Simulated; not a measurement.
# InTe: the cost of one run

Program: an electronic-structure code. Level of theory: DFT PBE, scalar-relativistic, plane waves, PAW, unless a step names another level. These are calculated values, not measurements.

1 further run of the same task is left out (set aside as unsound or not needed). Runs told in other sessions of the task aren't counted.

### 1 The starting structure

It takes space group Fm-3m (No. 225, cubic). Conventional cell: a = 6.289 Å, b = 6.289 Å, c = 6.289 Å, α = 90.00°, β = 90.00°, γ = 90.00°. In (site symmetry m-3m) is surrounded by 6 Te at 3.14 to 3.15 Å. Around Te (site symmetry m-3m) lie 6 In at 3.14 to 3.15 Å.

Coordinates:

```cif
data_structure
_symmetry_space_group_name_H-M 'P 1'
_symmetry_Int_Tables_number 1
_cell_length_a 4.4483
_cell_length_b 4.4483
_cell_length_c 4.4483
_cell_angle_alpha 120.042
_cell_angle_beta 120.065
_cell_angle_gamma 89.907
_cell_volume 62.19
loop_
_atom_site_label
_atom_site_type_symbol
_atom_site_fract_x
_atom_site_fract_y
_atom_site_fract_z
_atom_site_occupancy
In1 In 0.50000 0.50000 0.00000 1
Te1 Te 0.00000 0.00000 0.00000 1
```

The cell was relaxed beforehand at this level, from a generated guess; it is a trial structure. At a tolerance of 0.05 Å it has space group Fm-3m (No. 225); it has 31.09 Å³/atom, an uncorrected energy of -0.30 eV/atom over the elements and, on its mesh, gap none (metal).

### 2 The same geometry with PBEsol

The input, input.yaml:

```yaml
crystal:
  lattice:
    - [-2.222737724, 2.2219550846, 3.1479595872]
    - [2.222737724, -2.2219550846, 3.1479595872]
    - [2.222737724, 2.2219550846, -3.1479595872]
  atoms:
    - { symbol: In, position: [0.5, 0.5, 0.0] }
    - { symbol: Te, position: [0.0, 0.0, 0.0] }
basis:
  ecutwfc: 420
kpoints:
  mp_grid: { grid: [18, 18, 18] }
  band_path:
    path:
      - [[0.0, 0.0, 0.0], [0.5, 0.5, -0.5], [0.37455245, 0.62544755, -0.62544755]]
      - [[-0.37455245, 0.37455245, -0.37455245], [0.0, 0.0, 0.0], [-0.3746402, 0.3746402, 0.3746402]]
      - [[0.3746402, 0.6253598, -0.3746402], [0.5, 0.5, -0.5]]
      - [[0.0, 0.0, 0.0], [0.0, 0.5, -0.5], [-0.25, 0.75, -0.25], [0.0, 0.5, 0.0], [0.0, 0.0, 0.0], [-0.5, 0.5, 0.0], [-0.25, 0.75, -0.25]]
    npoints: 14
hamiltonian:
  xc: pbesol
scf:
  occupations: { method: gaussian, width: 0.1 }
  n_extra_bands: 6
output:
  forces: true
  stress: true
  eigenvalues: true
  populations: true
  dos: { projected: true, de: 0.02, nscf_kmesh: { grid: [22, 22, 22] } }
  bader: true
  write_density: true
  write_potential: true
  elf: true
  volumetric_format: npy
```

Launch:

```bash
dft run input.yaml --threads 1 --pin off --max-ram 3072MiB --backend cpu --events-out ev --progress --plain --runs-dir out
```

**Question.** How long does this run take on 1 thread of Intel Xeon 6975P-C (Granite Rapids), shared host, and how much memory does it need?

About 73 s, with a peak of 1.6 GiB.
